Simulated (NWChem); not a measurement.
Molecule: C5H8; SMILES C(=C\C=C)/C

```xyz
13

C     -0.2526     2.5292     0.0000
C      0.3964     1.3558     0.0000
C     -0.2482     0.0538     0.0000
C      0.4125    -1.1163     0.0000
C     -0.2185    -2.4658     0.0000
H     -1.3463     2.5742     0.0000
H      0.2849     3.4803     0.0000
H      1.4936     1.3534     0.0000
H     -1.3461     0.0469     0.0000
H      1.5105    -1.0886     0.0000
H      0.0912    -3.0515     0.8825
H     -1.3167    -2.4035     0.0000
H      0.0912    -3.0515    -0.8825
```
Atoms are numbered in this order, from 1.

Results from NWChem. The geometry was optimised at PBE0/def2-SVP. Not confirmed as a minimum by frequencies. Ions are spin-unrestricted doublets at the neutral geometry; other ion states weren't tried.

Q: Order these by “−ε(HOMO) (eV)”, lowest first: BHandHLYP/def2-SVP; PBE0/def2-SVP; Hartree-Fock/def2-SVP; PBE/def2-SVP.

A: PBE/def2-SVP (5.38), PBE0/def2-SVP (6.39), BHandHLYP/def2-SVP (7.20), Hartree-Fock/def2-SVP (8.45)
